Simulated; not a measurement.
# PtSe2 sheet: levels of theory

The task, for PtSe2 sheet: compare levels of theory; the runs are relaxing the atoms and single point.

Method: DFT PBE+D3(BJ), scalar-relativistic, plane waves, PAW, and further levels as typed in the inputs.

### Step 1. The structure to begin with

It takes space group P-3m1 (No. 164, trigonal). The conventional cell has a = 3.727 Å, b = 3.727 Å, c = 20.580 Å, α = 90.00°, β = 90.00°, γ = 120.00°. Se (site symmetry 3m) has 3 Pt at 2.51 Å as nearest neighbours. Around Pt (site symmetry -3m) lie 6 Se at 2.51 Å.

Structure file:

```
CELL_PARAMETERS angstrom
3.72700 0.00000 0.00000
-1.86350 3.22768 0.00000
0.00000 0.00000 20.58000
ATOMIC_POSITIONS crystal
Se 0.66667 0.33333 0.43732
Pt 0.00000 0.00000 0.50000
Se 0.33333 0.66667 0.56268
```

### Step 2. Relaxing the atoms: PtSe2 sheet, no spin

input.yaml reads:

```yaml
crystal:
  lattice:
    - [3.727, 0.0, 0.0]
    - [-1.8635, 3.2276766799, 0.0]
    - [0.0, 0.0, 20.58]
  atoms:
    - { symbol: Se, position: [0.6666666667, 0.3333333333, 0.4373177843] }
    - { symbol: Pt, position: [0.0, 0.0, 0.5] }
    - { symbol: Se, position: [0.3333333333, 0.6666666667, 0.5626822157] }
  periodic: [true, true, false]
scf:
  occupations: { method: gaussian, width: 0.02 }
  n_extra_bands: 6
output:
  forces: true
  stress: false
  write_density: true
  write_potential: true
  elf: true
  volumetric_format: npy
kpoints:
  mp_grid: { grid: [12, 12, 1] }
hamiltonian:
  xc: pbe
  dispersion: d3bj
relax:
  f_tol: 0.01
  max_steps: 100
```

The run is started by

```sh
$ dft run input.yaml --threads 4 --pin off --max-ram 12288MiB --backend cpu --events-out ev --progress --plain --runs-dir out
```

What it wrote, cut to the lines that bear on the results:

```text
Warning: crystal.periodic: the lattice vector that does not repeat stood 0.000° off the slab's normal, 20.580 Å along it as the deck builds it. The run solves the slab on a vector along the normal, 28.960 Å long, with every atom where it was (on the deck's vector they left 18.00 Å outside [...]
Warning: RAYON_NUM_THREADS=4 ignored (pool sized by the plan → 4); use --threads N
[...]
scf.n_extra_bands = 6 over 25 filled bands (N_el = 50.0): the run solves 31 bands
[...]
Pseudopotentials: kind: paw
Pseudopotential: Se, paw, valence charge 16, recommended cutoff 420 eV (normal), Se.paw
Pseudopotential: Pt, paw, valence charge 18, recommended cutoff 420 eV (normal), Pt.paw
Functional definition: PBE
[...]
Crystal: 3 atoms, lattice volume = 348.376 Å³
Basis set: ecut = 420 eV, 6841 PW (Γ), exchange–correlation on 50×50×400 points (8 copies of the dense FFT grid, shifted against one another)
Bands: 31, of which v1, the nominal top of the filled ones, is band 25 counted from 1 (24 counted from 0)
Symmetry: 12 space group operations
Space group: P-3m1 (ITA 164), of the structure as read, at distance tolerance 7.0e-5 Å
k-points: 19 of 144
[...]
SCF iter   1: F=—  HF=-23463.244828 eV  |F-HF|=—  |Δ(HF+E_count)|=         —  Δρ=1.39e-3  dr2=7.35e-3  ethr=1.77e-3  ⟨swp⟩=14.6  Hψ=3898  notcnv=0
[...]
relax step   1: F+E_penalty+E_count = -23463.23811675 eV  Δ(F+E_penalty+E_count) = +0.000e0 eV  max|allowed force component| = 2.760e-1 eV/Å  Δτ_max = 0.0000 Å  (6 SCF iters, dr2 threshold 2.50e-6 eV, accepted)
[...]
relax step   4: F+E_penalty+E_count = -23463.23809077 eV  Δ(F+E_penalty+E_count) = +2.603e-5 eV  max|allowed force component| = 2.692e-1 eV/Å  Δτ_max = 0.0471 Å  (5 SCF iters, dr2 threshold 4.76e-6 eV, rejected (line search))
[...]
relax step   5: F+E_penalty+E_count = -23463.24452786 eV  Δ(F+E_penalty+E_count) = -6.411e-3 eV  max|allowed force component| = 4.204e-3 eV/Å  Δτ_max = 0.0230 Å  (6 SCF iters, accepted)
NSCF: frozen V_eff on 19 k-points
[...]
WARN: The input density's exchange-correlation potential varies sharply where the density is thin. Do not read a vacuum level from v_tot or v_xc, or from such a field of the output density. On a cell that repeats whose density bears no net charge and no dipole along the vacuum's axis use [...]
SCF converged after 6 iterations
Free energy (F): -23463.244528 eV
[...]
E sigma→0 (E₀):  -23463.244528 eV
Fermi energy:    -4.995506 eV
[...]
--- Forces (eV/Å), atoms counted from 1 ---
  atom   1  Se     0.00000000     0.00000000    -0.00420450
  atom   2  Pt     0.00000000     0.00000000     0.00000000
  atom   3  Se    -0.00000000    -0.00000000     0.00420450
[...]
--- Band table (eV; the first three rows and the last of 19) ---
[...]
  ° read free of the cell's end (the report's vacuum.weakly_bound_levels)
--- Relaxed structure (5 steps of the walk, 3 accepted, 0 SCFs on fresh bases) ---
  F+E_penalty+E_count = -23463.24452786 eV   max|allowed force component| = 4.204e-3 eV/Å
  cell:  # Å, volume = 348.3758 Å³
    - [3.7269999999973424, 0.0, 0.0]
    - [-1.8634999999986712, 3.2276766799023013, 0.0]
    - [0.0, 0.0, 28.959999996424]
  atoms:
    - { symbol: Se, position: [0.6666666666666665, 0.33333333333333326, 0.30997845917320205] }
    - { symbol: Pt, position: [1.168755919774862e-34, -1.6574787166221274e-36, 0.35531767960188587] }
    - { symbol: Se, position: [0.33333333333333326, 0.6666666666666666, 0.40065690003056964] }
```

Run time: 12 s. Hardware: 4 threads of Intel Xeon 6975P-C (Granite Rapids), shared host; peak memory 0.75 GiB.

Step by step:

```
step  E - E(step 1) (eV/cell)  largest force component (eV/Å)
   1                   0.0000                          0.2760
   2                   0.0000                          0.2695
   3                   0.0000                          0.2760
   4                   0.0000                          0.2692
   5                  -0.0064                          0.0042
```

Step 1 is the start. Steps 2, 4 were tried and not accepted.

Density in a lattice plane of the grid's cell (edges 3.73 and 28.96 Å, at 0.333 of the third edge), which holds Se.

Values in e/Å³, 12 rows by 6 columns:
```
0.00 0.00 0.00 0.00 0.00 0.00
0.00 0.00 0.00 0.00 0.00 0.00
0.00 0.00 0.00 0.00 0.00 0.00
0.00 0.00 0.00 0.00 0.00 0.00
0.00 0.00 0.00 0.00 0.00 0.00
0.00 0.00 0.00 0.00 0.00 0.00
0.18 0.31 0.18 0.05 0.02 0.05
0.34 0.33 0.34 0.73 1.99 0.73
0.01 0.00 0.01 0.03 0.05 0.03
0.00 0.00 0.00 0.00 0.00 0.00
0.00 0.00 0.00 0.00 0.00 0.00
0.00 0.00 0.00 0.00 0.00 0.00
```
Columns run along the first of these edges and rows up along the second, over one cell in 6 and 12 even steps from the bottom left corner. Atoms in the plane (fractional): Se at (0.67, 0.31).

ELF in the same plane.

Ten even steps from ' ' (0.00) to '@' (0.76):
```
            
            
            
            
            
            
            
            
            
            
--++--      
##@@##..  ..
--==--++**++
##..##@@++@@
..  ..##@@##
            
            
            
            
            
```
Columns run along the first of these edges and rows up along the second, over one cell in 6 and 20 even steps from the bottom left corner. Atoms in the plane (fractional): Se at (0.67, 0.31).

Both are smooth fields of the valence electrons: close to the nuclei they are not physical.

Maxima of ELF outside the ion cores: 0.89 beside Se, off the lines to its neighbours, 1.0 Å from Se; 0.80 on the Se–Pt line, 0.8 Å from Se.

### Step 3. Single point: LDA

It takes the final geometry of step 2.

input.yaml reads:

```yaml
crystal:
  lattice:
    - [3.727, 0.0, 0.0]
    - [-1.8635, 3.2276766799, 0.0]
    - [0.0, 0.0, 28.9599999964]
  atoms:
    - { symbol: Se, position: [0.6666666667, 0.3333333333, 0.3099784592] }
    - { symbol: Pt, position: [0.0, 0.0, 0.3553176796] }
    - { symbol: Se, position: [0.3333333333, 0.6666666667, 0.4006569] }
  periodic: [true, true, false]
scf:
  occupations: { method: gaussian, width: 0.01 }
  n_extra_bands: 6
output:
  eigenvalues: true
  eigenstates:
    kpoints:
      - [0.0, 0.0, 0.0]
      - [0.025, 0.0, 0.0]
      - [0.05, 0.0, 0.0]
      - [0.075, 0.0, 0.0]
      - [0.1, 0.0, 0.0]
      - [0.125, 0.0, 0.0]
      - [0.15, 0.0, 0.0]
      - [0.175, 0.0, 0.0]
      - [0.2, 0.0, 0.0]
      - [0.225, 0.0, 0.0]
      - [0.25, 0.0, 0.0]
      - [0.275, 0.0, 0.0]
      - [0.3, 0.0, 0.0]
      - [0.325, 0.0, 0.0]
      - [0.35, 0.0, 0.0]
      - [0.375, 0.0, 0.0]
      - [0.4, 0.0, 0.0]
      - [0.425, 0.0, 0.0]
      - [0.45, 0.0, 0.0]
      - [0.475, 0.0, 0.0]
      - [0.5, 0.0, 0.0]
      - [0.016667, 0.016667, 0.0]
      - [0.033333, 0.033333, 0.0]
      - [0.05, 0.05, 0.0]
      - [0.066667, 0.066667, 0.0]
      - [0.083333, 0.083333, 0.0]
      - [0.1, 0.1, 0.0]
      - [0.116667, 0.116667, 0.0]
      - [0.133333, 0.133333, 0.0]
      - [0.15, 0.15, 0.0]
      - [0.166667, 0.166667, 0.0]
      - [0.183333, 0.183333, 0.0]
      - [0.2, 0.2, 0.0]
      - [0.216667, 0.216667, 0.0]
      - [0.233333, 0.233333, 0.0]
      - [0.25, 0.25, 0.0]
      - [0.266667, 0.266667, 0.0]
      - [0.283333, 0.283333, 0.0]
      - [0.3, 0.3, 0.0]
      - [0.316667, 0.316667, 0.0]
      - [0.333333, 0.333333, 0.0]
    top_band: c6
    e_range: [-2.5, 4.0]
kpoints:
  mp_grid: { grid: [12, 12, 1] }
hamiltonian:
  xc: lda
```

The run is started by

```sh
$ dft run input.yaml --threads 4 --pin off --max-ram 12288MiB --backend cpu --events-out ev --progress --plain --runs-dir out
```

What it wrote, cut to the lines that bear on the results:

```text
Warning: RAYON_NUM_THREADS=4 ignored (pool sized by the plan → 4); use --threads N
scf.n_extra_bands = 6 over 25 filled bands (N_el = 50.0): the run solves 31 bands
[...]
[... 3 set-up lines as earlier in the session ...]
Functional definition: SPW92
[...]
Crystal: 3 atoms, lattice volume = 348.376 Å³
Basis set: ecut = 420 eV, 6841 PW (Γ)
Bands: 31, of which v1, the nominal top of the filled ones, is band 25 counted from 1 (24 counted from 0)
[... 2 set-up lines as earlier in the session ...]
k-points: 19 of 144
[...]
SCF iter   1: F=—  HF=-23012.456232 eV  |F-HF|=—  |Δ(HF+E_count)|=         —  Δρ=2.21e-3  dr2=8.08e-3  ethr=1.77e-3  ⟨swp⟩=14.9  Hψ=3968  notcnv=0
[...]
SCF iter   7: F=-23012.448651 eV  HF=-23012.448651 eV  |F-HF|=3.07e-8  |Δ(HF+E_count)|=   1.34e-7  Δρ=1.88e-6  dr2=9.23e-9  ethr=2.00e-10  ⟨swp⟩=14.4  Hψ=2177  notcnv=0
[...]
NSCF: frozen V_eff on 41 k-points
SCF converged after 7 iterations
Free energy (F): -23012.448651 eV
[...]
E sigma→0 (E₀):  -23012.448651 eV
Fermi energy:    -5.265361 eV
[...]
--- Band table (eV; the first three rows and the last of 19) ---
[...]
  ° read free of the cell's end (the report's vacuum.weakly_bound_levels)
```

Run time: 6 s. Hardware: 4 threads of Intel Xeon 6975P-C (Granite Rapids), shared host; peak memory 0.72 GiB.

### Step 4. Single point: PBE

It takes the final geometry of step 2.

Changes to input.yaml since step 3:

```diff
@@ -63,2 +63,2 @@
 hamiltonian:
-  xc: lda
+  xc: pbe
```

The run is started by

```sh
$ dft run input.yaml --threads 4 --pin off --max-ram 12288MiB --backend cpu --events-out ev --progress --plain --runs-dir out
```

What it wrote, cut to the lines that bear on the results:

```text
Warning: RAYON_NUM_THREADS=4 ignored (pool sized by the plan → 4); use --threads N
scf.n_extra_bands = 6 over 25 filled bands (N_el = 50.0): the run solves 31 bands
[...]
[... 4 set-up lines as earlier in the session ...]
[...]
Crystal: 3 atoms, lattice volume = 348.376 Å³
Basis set: ecut = 420 eV, 6841 PW (Γ)
Bands: 31, of which v1, the nominal top of the filled ones, is band 25 counted from 1 (24 counted from 0)
[... 2 set-up lines as earlier in the session ...]
k-points: 19 of 144
[...]
SCF iter   1: F=—  HF=-23462.362540 eV  |F-HF|=—  |Δ(HF+E_count)|=         —  Δρ=1.39e-3  dr2=7.45e-3  ethr=1.77e-3  ⟨swp⟩=14.9  Hψ=3908  notcnv=0
[...]
SCF iter   7: F=-23462.357112 eV  HF=-23462.357112 eV  |F-HF|=1.37e-8  |Δ(HF+E_count)|=   1.28e-8  Δρ=1.33e-6  dr2=4.59e-9  ethr=2.00e-10  ⟨swp⟩=14.4  Hψ=2134  notcnv=0
[...]
NSCF: frozen V_eff on 41 k-points
SCF converged after 7 iterations
Free energy (F): -23462.357112 eV
[...]
E sigma→0 (E₀):  -23462.357112 eV
Fermi energy:    -4.995341 eV
[...]
--- Band table (eV; the first three rows and the last of 19) ---
[...]
  ° read free of the cell's end (the report's vacuum.weakly_bound_levels)
```

Wall time 6.3 s (4 threads of Intel Xeon 6975P-C (Granite Rapids), shared host); peak memory 0.74 GiB.

### Step 5. Single point: r2SCAN

It takes the final geometry of step 2.

Changes to input.yaml since step 4:

```diff
@@ -60,2 +60,6 @@
     e_range: [-2.5, 4.0]
+  write_density: true
+  write_potential: true
+  elf: true
+  volumetric_format: npy
 kpoints:
@@ -63,2 +67,2 @@
 hamiltonian:
-  xc: pbe
+  xc: r2scan
```

The run is started by

```sh
$ dft run input.yaml --threads 4 --pin off --max-ram 12288MiB --backend cpu --events-out ev --progress --plain --runs-dir out
```

What it wrote, cut to the lines that bear on the results:

```text
Warning: RAYON_NUM_THREADS=4 ignored (pool sized by the plan → 4); use --threads N
scf.n_extra_bands = 6 over 25 filled bands (N_el = 50.0): the run solves 31 bands
[...]
[... 1 set-up line as earlier in the session ...]
Pseudopotential: Se, paw, valence charge 16, recommended cutoff 500 eV (meta_gga), Se.paw
Pseudopotential: Pt, paw, valence charge 18, recommended cutoff 500 eV (meta_gga), Pt.paw
Functional definition: r2SCAN
[...]
Crystal: 3 atoms, lattice volume = 348.376 Å³
Basis set: ecut = 500 eV, 8853 PW (Γ), exchange–correlation on 120×120×864 points (64 copies of the dense FFT grid, shifted against one another)
Bands: 31, of which v1, the nominal top of the filled ones, is band 25 counted from 1 (24 counted from 0)
[... 2 set-up lines as earlier in the session ...]
k-points: 19 of 144
[...]
SCF iter   1: F=—  HF=-23494.323896 eV  |F-HF|=—  |Δ(HF+E_count)|=         —  Δρ=2.69e-3  dr2=1.23e-2  dr2_τ=6.13e-2  ethr=1.77e-3  ⟨swp⟩=14.6  Hψ=3837  notcnv=0
[...]
SCF iter   7: F=-23494.352216 eV  HF=-23494.352216 eV  |F-HF|=2.60e-8  |Δ(HF+E_count)|=   2.38e-7  Δρ=3.20e-6  dr2=5.67e-8  dr2_τ=2.07e-9  ethr=2.00e-10  ⟨swp⟩=14.7  Hψ=3018  notcnv=0
[...]
NSCF: frozen V_eff on 41 k-points
WARN: The output density's exchange-correlation potential varies sharply where the density is thin. Do not read a vacuum level from v_tot or v_xc, or from such a field of the output density. On a cell that repeats whose density bears no net charge and no dipole along the vacuum's axis use [...]
SCF converged after 7 iterations
Free energy (F): -23494.352216 eV
[...]
E sigma→0 (E₀):  -23494.352216 eV
Fermi energy:    -5.196186 eV
[...]
--- Band table (eV; the first three rows and the last of 19) ---
[...]
  ° read free of the cell's end (the report's vacuum.weakly_bound_levels)
```

It took 13 s on 4 threads of Intel Xeon 6975P-C (Granite Rapids), shared host; peak memory 1.5 GiB.

Density in a lattice plane of the grid's cell (edges 3.73 and 28.96 Å, at 0.000 of the third edge), which holds Pt.

Ten even steps from ' ' (0.00 e/Å³) to '@' (11.34 e/Å³):
```
            
            
            
            
            
            
            
            
            
            
            
            
@@--      --
            
            
            
            
            
            
            
```
Columns run along the first of these edges and rows up along the second, over one cell in 6 and 20 even steps from the bottom left corner. Atoms in the plane (fractional): Pt at (0.00, 0.36).

ELF in the same plane.

Ten even steps from '0' (0.00) to '9' (0.67):
```
000000
000000
000000
000000
000000
000000
000000
000000
000000
000000
004740
438983
983238
228982
002420
000000
000000
000000
000000
000000
```
Columns run along the first of these edges and rows up along the second, over one cell in 6 and 20 even steps from the bottom left corner. Atoms in the plane (fractional): Pt at (0.00, 0.36).

Both are smooth fields of the valence electrons: close to the nuclei they are not physical.

Maxima of ELF outside the ion cores: 0.90 beside Se, off the lines to its neighbours, 1.0 Å from Se; 0.80 on the Se–Pt line, 0.9 Å from Se.

### Step 6. Single point: PBE with spin-orbit coupling

It takes the final geometry of step 2.

Changes to input.yaml since step 5:

```diff
@@ -12,3 +12,3 @@
   occupations: { method: gaussian, width: 0.01 }
-  n_extra_bands: 6
+  n_extra_bands: 8
 output:
@@ -60,6 +60,2 @@
     e_range: [-2.5, 4.0]
-  write_density: true
-  write_potential: true
-  elf: true
-  volumetric_format: npy
 kpoints:
@@ -67,2 +63,6 @@
 hamiltonian:
-  xc: r2scan
+  xc: pbe
+  pseudopotentials: { kind: paw_fr }
+magnetization:
+  noncollinear: true
+  spin_orbit: true
```

The run is started by

```sh
$ dft run input.yaml --threads 4 --pin off --max-ram 12288MiB --backend cpu --events-out ev --progress --plain --runs-dir out
```

What it wrote, cut to the lines that bear on the results:

```text
[...]
NSCF: frozen V_eff on 41 k-points
SCF converged after 9 iterations
Magnetization: |M| = 0.0000 μB,  M = (+0.0000, +0.0000, +0.0000) μB
Absolute magnetization: 0.0000 μB (∫|m|)
  site 0: m = (+0.0000, +0.0000, +0.0000) μB, |m| = 0.0000 μB  (R = 1.04 Å)
  site 1: m = (+0.0000, +0.0000, +0.0000) μB, |m| = 0.0000 μB  (R = 1.04 Å)
  site 2: m = (+0.0000, +0.0000, +0.0000) μB, |m| = 0.0000 μB  (R = 1.04 Å)
Free energy (F): -23497.296568 eV
[...]
E sigma→0 (E₀):  -23497.296568 eV
Fermi energy:    -4.886838 eV
[...]
--- Band table (eV; the first three rows and the last of 19) ---
[...]
```

Run time: 50 s. Hardware: 4 threads of Intel Xeon 6975P-C (Granite Rapids), shared host; peak memory 1.7 GiB.

### Step 7. Single point: HSE06, no spin

It takes the final geometry of step 2.

Changes to input.yaml since step 6:

```diff
@@ -12,3 +12,3 @@
   occupations: { method: gaussian, width: 0.01 }
-  n_extra_bands: 8
+  n_extra_bands: 6
 output:
@@ -63,6 +63,2 @@
 hamiltonian:
-  xc: pbe
-  pseudopotentials: { kind: paw_fr }
-magnetization:
-  noncollinear: true
-  spin_orbit: true
+  xc: hse06
```

The run is started by

```sh
$ dft run input.yaml --threads 4 --pin off --max-ram 12288MiB --backend cpu --events-out ev --progress --plain --runs-dir out
```

What it wrote, cut to the lines that bear on the results:

```text
Warning: RAYON_NUM_THREADS=4 ignored (pool sized by the plan → 4); use --threads N
scf.n_extra_bands = 6 over 25 filled bands (N_el = 50.0): the run solves 31 bands
[...]
[... 3 set-up lines as earlier in the session ...]
Functional definition: HSE06
[...]
Crystal: 3 atoms, lattice volume = 348.376 Å³
Basis set: ecut = 420 eV, 6841 PW (Γ)
Bands: 31, of which v1, the nominal top of the filled ones, is band 25 counted from 1 (24 counted from 0)
[... 2 set-up lines as earlier in the session ...]
k-points: 19 of 144
[...]
SCF iter   1: F=—  HF=-23462.364820 eV  |F-HF|=—  |Δ(HF+E_count)|=         —  Δρ=2.42e-3  dr2=2.56e-2  ethr=1.77e-3  ⟨swp⟩=18.3  Hψ=3124  notcnv=3
[...]
SCF 2 stopped early in 7 iterations: F = -23467.592731 eV  dr2 = 2.16e-6
hybrid outer 1: dexx = +1.705e-2 eV, tail = 1.65e-4 eV
[...]
Frozen-core exchange: fock
[...]
SCF iter   5: F=-23467.593218 eV  HF=-23467.593218 eV  |F-HF|=1.03e-8  |Δ(HF+E_count)|=   3.43e-8  Δρ=1.38e-6  dr2=1.94e-8  ethr=8.80e-11  ⟨swp⟩=3.3  Hψ=1274  notcnv=0  defer=6
[...]
hybrid outer 2: dexx = +2.574e-6 eV, tail = 1.36e-7 eV, Δε = 2.87e-3 eV (about 1.33e-4 eV left of the loop's levels)
NSCF: frozen V_eff on 41 k-points
hybrid SCF converged: 2 outer / 12 inner (+4 warm-up), last move |dexx| = 2.57e-6 eV, tail = 1.36e-7 eV
Stability not checked: this state was not tested for a lower state beside it, because the functional holds exact exchange (a hybrid, or Hartree-Fock), whose exchange loop this test does not read (fock_operator; see scf.lower_state_search)
Free energy (F): -23467.593219 eV
Frozen-core exchange: fock
[...]
E sigma→0 (E₀):  -23467.593219 eV
Fermi energy:    -5.180599 eV
[...]
--- Band table (eV; the first three rows and the last of 19) ---
[...]
  the weakly bound empty levels are not read free of the cell's end (exact_exchange)
```

Run time: 24 min. Hardware: 4 threads of Intel Xeon 6975P-C (Granite Rapids), shared host; peak memory 9.3 GiB.

### Step 8. The runs side by side

| step | level | energy (eV) | gap on the mesh (eV) | time |
| --- | --- | --- | --- | --- |
| 2 | PBE+D3(BJ) | -23463.245 | 1.40 | 12 s |
| 3 | LDA | -23012.449 | 1.33 | 6 s |
| 4 | PBE | -23462.357 | 1.40 | 6.3 s |
| 5 | r2SCAN | -23494.352 | 1.62 | 13 s |
| 6 | PBE with spin-orbit coupling | -23497.297 | 1.22 | 50 s |
| 7 | HSE06 | -23467.593 | 1.96 | 24 min |

Totals of different systems or levels have different zeros; only balanced differences at one level mean anything.

In words: The gap on the mesh runs from 1.22 eV with PBE with spin-orbit coupling to 1.96 eV with HSE06.
